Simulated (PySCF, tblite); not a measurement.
**C₅H₁₀FP: geometry, infrared bands and NMR shifts**

Wanted: the infrared bands and NMR shifts of C₅H₁₀FP (`[H]/P=C(/F)C(C)(C)C`), by calculation.

Programs: tblite 0.8.0 and PySCF 2.14.0, with density-fitted response routines of our own. Each step states its level of theory. These are calculated values for one molecule in the gas phase, unless marked as measured. Atoms are numbered from 0 throughout.

## 1. The starting structure

17 atoms, charge 0, multiplicity 1; geometry from: force field or distance geometry start.

Bonds of the start (Å): C0–C1 1.54, C1–C2 1.52, C1–C3 1.54, C1–C4 1.54, C4–F5 1.35, C4–P6 1.74, C0–H7 1.10, C0–H8 1.10, C0–H9 1.10, C2–H10 1.11, C2–H11 1.10, C2–H12 1.08, C3–H13 1.10, C3–H14 1.09, C3–H15 1.09, P6–H16 1.42.

## 2. Optimising the geometry with GFN2-xTB

Job settings and geometry (Å):

```
{"job": {"kind": "relax", "xc": "GFN2-xTB", "basis": "xTB"}, "charge": 0, "multiplicity": 1}
C     -0.681200     0.088700     1.442900
C     -0.099800    -0.050800     0.025500
C     -1.111700    -0.736400    -0.882200
C      0.231300     1.343900    -0.526400
C      1.113300    -0.997500     0.151700
F      0.810500    -2.218800     0.629700
P      2.786000    -0.759900    -0.251300
H      0.040200     0.550500     2.134800
H     -1.581900     0.717400     1.435100
H     -0.973600    -0.882000     1.869800
H     -2.035900    -0.134000    -0.977700
H     -1.412500    -1.724100    -0.506500
H     -0.715600    -0.876300    -1.881500
H      0.958800     1.861100     0.113900
H      0.646700     1.288100    -1.527200
H     -0.670600     1.961100    -0.559600
H      2.689100     0.581100    -0.701000
```

On the command line:

```bash
$ OMP_NUM_THREADS=1 python probes_run.py task.json out
```

The driver reads the jobs from task.json and runs them one after another.

Log:

```text
step      E/eV     max force
  0    -626.44290    2.061
  1    -626.53434    0.617
  2    -626.55417    0.496
  3    -626.57259    0.390
  4    -626.57814    0.246
  5    -626.58112    0.108
  6    -626.58233    0.097
  7    -626.58349    0.105
  8    -626.58408    0.064
  9    -626.58439    0.034
 10    -626.58455    0.033
 11    -626.58467    0.027
 12    -626.58475    0.019
 13    -626.58480    0.019
 14    -626.58486    0.019
 15    -626.58491    0.021
 16    -626.58496    0.018
 17    -626.58500    0.013
 18    -626.58504    0.018
 19    -626.58509    0.016
 20    -626.58512    0.013
 21    -626.58514    0.012
 22    -626.58515    0.010
 23    -626.58516    0.011
 24    -626.58519    0.013
 25    -626.58522    0.017
 26    -626.58525    0.019
 27    -626.58529    0.019
 28    -626.58534    0.019
 29    -626.58539    0.014
 30    -626.58542    0.013
 31    -626.58543    0.009
```

Step by step:

```csv
step,energy from step 0 (eV),largest force (eV/Å)
0,0.0000,2.0607
1,-0.0914,0.6167
2,-0.1113,0.4963
3,-0.1297,0.3898
4,-0.1352,0.2460
5,-0.1382,0.1085
6,-0.1394,0.0968
7,-0.1406,0.1049
8,-0.1412,0.0635
9,-0.1415,0.0335
10,-0.1417,0.0330
11,-0.1418,0.0273
12,-0.1418,0.0187
13,-0.1419,0.0188
14,-0.1420,0.0187
15,-0.1420,0.0210
16,-0.1421,0.0181
17,-0.1421,0.0135
18,-0.1421,0.0175
19,-0.1422,0.0160
20,-0.1422,0.0127
21,-0.1422,0.0118
22,-0.1422,0.0100
23,-0.1423,0.0112
24,-0.1423,0.0130
25,-0.1423,0.0174
26,-0.1423,0.0190
27,-0.1424,0.0187
28,-0.1424,0.0193
29,-0.1425,0.0140
30,-0.1425,0.0127
31,-0.1425,0.0095
```

Close pairs (by a distance rule), those that changed most:

| bond | before (Å) | after (Å) | change (Å) |
| --- | --- | --- | --- |
| C4–P6 | 1.737 | 1.677 | -0.060 |
| C1–C4 | 1.544 | 1.507 | -0.037 |
| P6–H16 | 1.418 | 1.390 | -0.027 |
| C2–H10 | 1.107 | 1.087 | -0.020 |
| C1–C2 | 1.522 | 1.536 | +0.013 |
| C4–F5 | 1.346 | 1.359 | +0.013 |
| C0–H7 | 1.101 | 1.088 | -0.013 |
| C0–H9 | 1.100 | 1.087 | -0.013 |

The end geometry stands in the next job.

## 3. Vibrational analysis with GFN2-xTB

Job settings and geometry (Å):

```
{"job": {"kind": "ir", "xc": "GFN2-xTB", "basis": "xTB"}, "charge": 0, "multiplicity": 1}
C     -0.683501     0.089405     1.448386
C     -0.097770    -0.049908     0.035529
C     -1.118432    -0.734721    -0.885351
C      0.242607     1.330683    -0.516604
C      1.112877    -0.943224     0.126108
F      0.789692    -2.167973     0.619468
P      2.739875    -0.764552    -0.239948
H      0.035039     0.567650     2.111200
H     -1.586234     0.694714     1.419431
H     -0.934041    -0.886149     1.857878
H     -2.025262    -0.137750    -0.944352
H     -1.376934    -1.720655    -0.506855
H     -0.709505    -0.845915    -1.887703
H      0.958362     1.840658     0.125926
H      0.652219     1.255896    -1.522512
H     -0.660559     1.934809    -0.563319
H      2.654571     0.549063    -0.687193
```

Log:

```text
mode    cm-1     km/mol
  1      47.4      0.89
  2     174.1      1.40
  3     215.9      1.86
  4     226.3      1.03
  5     245.2      1.06
  6     286.3      0.06
  7     292.3      0.05
  8     337.7      1.37
  9     362.2      0.38
 10     405.0      1.24
 11     457.7      4.16
 12     522.4      5.17
 13     570.0      0.00
 14     653.4      5.83
 15     855.8     21.81
 16     901.3     12.46
 17     958.3      1.14
 18     968.1      1.16
 19     968.9      0.13
 20    1031.7      2.05
 21    1033.2      0.36
 22    1090.5     93.15
 23    1195.9    108.34
 24    1218.7     10.39
 25    1256.3     24.08
 26    1312.0     15.43
 27    1401.6      5.22
 28    1403.5      6.08
 29    1426.3      1.60
 30    1484.5      0.01
 31    1490.7      0.32
 32    1491.2      0.30
 33    1499.5      4.44
 34    1503.2      6.36
 35    1510.0      8.79
 36    2332.4    132.73
 37    3018.2     18.15
 38    3018.7     14.47
 39    3029.0     37.98
 40    3031.3     17.38
 41    3034.8     16.13
 42    3035.5     21.68
 43    3041.3     77.32
 44    3044.9      7.15
 45    3048.3     31.55
```

The strongest bands and the atoms that carry them (share of the mass-weighted mode):

| cm⁻¹ | km/mol | atoms |
| --- | --- | --- |
| 856 | 21.8 | H16 23 %, C2 13 %, C0 13 % |
| 1090 | 93.2 | C4 55 %, F5 16 % |
| 1196 | 108.3 | C4 29 %, C1 23 % |
| 1256 | 24.1 | C1 53 %, C4 11 % |
| 2332 | 132.7 | H16 97 % |
| 3029 | 38.0 | H7 36 %, H12 27 %, H10 12 %, H8 12 % |
| 3041 | 77.3 | H15 47 %, H8 21 %, H10 20 % |
| 3048 | 31.6 | H11 45 %, H9 42 % |

## 4. Chemical shifts: PBE0/pcSseg-1

Same as in step 3 but for these lines:

```diff
@@ -1,2 +1,2 @@
-{"job": {"kind": "ir", "xc": "GFN2-xTB", "basis": "xTB"}, "charge": 0, "multiplicity": 1}
+{"job": {"kind": "nmr", "xc": "PBE0", "basis": "pcSseg-1"}, "charge": 0, "multiplicity": 1}
 C     -0.683501     0.089405     1.448386
```

Level: GIAO PBE0/pcSseg-1 NMR shielding, non-relativistic, gas phase.

Log:

```text
coarse grid: 14344 points
cycle   1  E = -637.0889049867  dE =  6.594e-01  |g| = 5.376e-01  |ddm| = 3.560e+00
cycle   2  E = -637.0511538186  dE =  3.775e-02  |g| = 7.261e-01  |ddm| = 8.483e-01
cycle   3  E = -637.1479119926  dE = -9.676e-02  |g| = 1.075e-01  |ddm| = 5.025e-01
cycle   4  E = -637.1500865798  dE = -2.175e-03  |g| = 4.830e-02  |ddm| = 1.405e-01
cycle   5  E = -637.1506693417  dE = -5.828e-04  |g| = 1.858e-02  |ddm| = 6.874e-02
cycle   6  E = -637.1507495903  dE = -8.025e-05  |g| = 4.209e-03  |ddm| = 2.155e-02
cycle   7  E = -637.1507533863  dE = -3.796e-06  |g| = 1.125e-03  |ddm| = 5.115e-03
final grid: 133296 points
cycle   8  E = -637.2018737822  dE = -5.672e-05  |g| = 1.092e-02  |ddm| = 4.613e-02
cycle   9  E = -637.2018208620  dE =  5.292e-05  |g| = 1.765e-02  |ddm| = 2.770e-02
cycle  10  E = -637.2019022420  dE = -8.138e-05  |g| = 3.212e-03  |ddm| = 1.989e-02
cycle  11  E = -637.2019050480  dE = -2.806e-06  |g| = 4.143e-04  |ddm| = 3.465e-03
cycle  12  E = -637.2019050797  dE = -3.168e-08  |g| = 1.990e-04  |ddm| = 5.744e-04
cycle  13  E = -637.2019050861  dE = -6.419e-09  |g| = 4.608e-05  |ddm| = 1.670e-04
cycle  14  E = -637.2019050865  dE = -4.404e-10  |g| = 1.314e-05  |ddm| = 6.172e-05
converged SCF energy = -637.2019050865

GIAO shielding tensors (ppm)
atom      isotropic    diamagn.    paramagn.     s11        s22        s33       span
  0 C      157.200     247.632     -90.432    140.677    143.974    186.951     46.274
  1 C      141.144     244.184    -103.039    125.828    141.111    156.494     30.666
  2 C      157.164     247.641     -90.477    140.656    143.900    186.936     46.280
  3 C      154.961     248.745     -93.784    139.639    147.316    177.927     38.288
  4 C      -70.385     255.759    -326.144   -292.249     29.604     51.490    343.740
  5 F      200.967     476.244    -275.276     40.910    163.226    398.767    357.857
  6 P      251.216     967.593    -716.378   -117.133    323.484    547.296    664.428
  7 H       30.711      30.678       0.033     27.001     28.252     36.882      9.881
  8 H       30.745      31.154      -0.410     27.119     28.391     36.725      9.606
  9 H       29.893      30.721      -0.829     25.513     28.800     35.365      9.852
 10 H       30.745      31.158      -0.414     27.120     28.394     36.720      9.600
 11 H       29.895      30.720      -0.825     25.519     28.792     35.374      9.855
 12 H       30.711      30.681       0.030     27.003     28.253     36.878      9.875
 13 H       30.348      32.089      -1.741     27.217     28.374     35.452      8.236
 14 H       30.346      32.092      -1.746     27.220     28.378     35.441      8.220
 15 H       30.615      31.516      -0.901     26.865     28.730     36.251      9.386
 16 H       26.800      31.757      -4.958     22.697     27.276     30.426      7.729
```

Run time: 28 s. Hardware: 1 thread of Arm Neoverse V1, shared host; peak memory 0.8 GiB.

The references, computed at this level on geometries of the same kind, shield at (ppm): 1H TMS 31.72, 13C TMS 186.9, 19F CFCl3 170.9, 31P H3PO4 318.4. Their shielding less the atom's gives the shift. The references are single molecules in the gas phase. Atoms listed in one row are averaged.

```
                          atoms                           environment  σ (ppm)  δ (ppm)
                             C4              carbon bonded to C, F, P    -70.4    257.3
                             C1                  carbon bonded to 4 C    141.1     45.8
                     C0, C2, C3               carbon bonded to C, 3 H    156.4     30.5
                            H16  hydrogen on a phosphorus bonded to C    26.80     4.92
H7, H8, H9, H10, H11 and 4 more      hydrogen on a carbon bonded to C    30.45     1.27
                             F5                  fluorine bonded to C    201.0    -30.0
                             P6             phosphorus bonded to C, H    251.2     67.2
```

The run also stored atomic charges by several schemes (e):

| atoms | Mulliken | IAO | Hirshfeld | ESP fit |
| --- | --- | --- | --- | --- |
| C0, C2, C3 | -0.16 | -0.41 | -0.12 | -0.50 |
| C1 | -0.61 | 0.03 | 0.02 | 0.58 |
| C4 | 0.13 | 0.08 | 0.06 | 0.01 |
| F5 | -0.27 | -0.26 | -0.06 | -0.12 |
| P6 | 0.13 | 0.13 | 0.00 | -0.22 |

Mayer bond orders: C0–C1 0.99, C1–C2 0.99, C1–C3 1.02, C1–C4 0.91, C4–F5 0.90, C4–P6 1.81.

## 5. What came out

| quantity | value |
| --- | --- |
| strongest single infrared mode (GFN2-xTB) | 2332 cm⁻¹, 133 km/mol |
| zero-point energy (GFN2-xTB) | 86.4 kcal/mol |
| 13C shifts against TMS (PBE0/pcSseg-1) | 257.3, 45.8, 30.5 ppm |
| 1H shifts against TMS (PBE0/pcSseg-1) | 4.92, 1.27 ppm |
| 19F shifts against CFCl3 (PBE0/pcSseg-1) | -30.0 ppm |
| 31P shifts against H3PO4 (PBE0/pcSseg-1) | 67.2 ppm |

What this shows: Relaxing lowered the energy by 0.143 eV in 31 steps; the bonded pair that moved most is C4–P6, from 1.737 to 1.677 Å. No mode is imaginary among the 45: a minimum at this level. The strongest single mode, at 2332 cm⁻¹, moves mainly H16. GFN2-xTB is a fitted tight-binding method: band positions and strengths are rough. Its intensities can rank the bands wrongly. At PBE0/pcSseg-1: The widest tensor belongs to P6: span 664 ppm, with a paramagnetic part of -716 ppm.
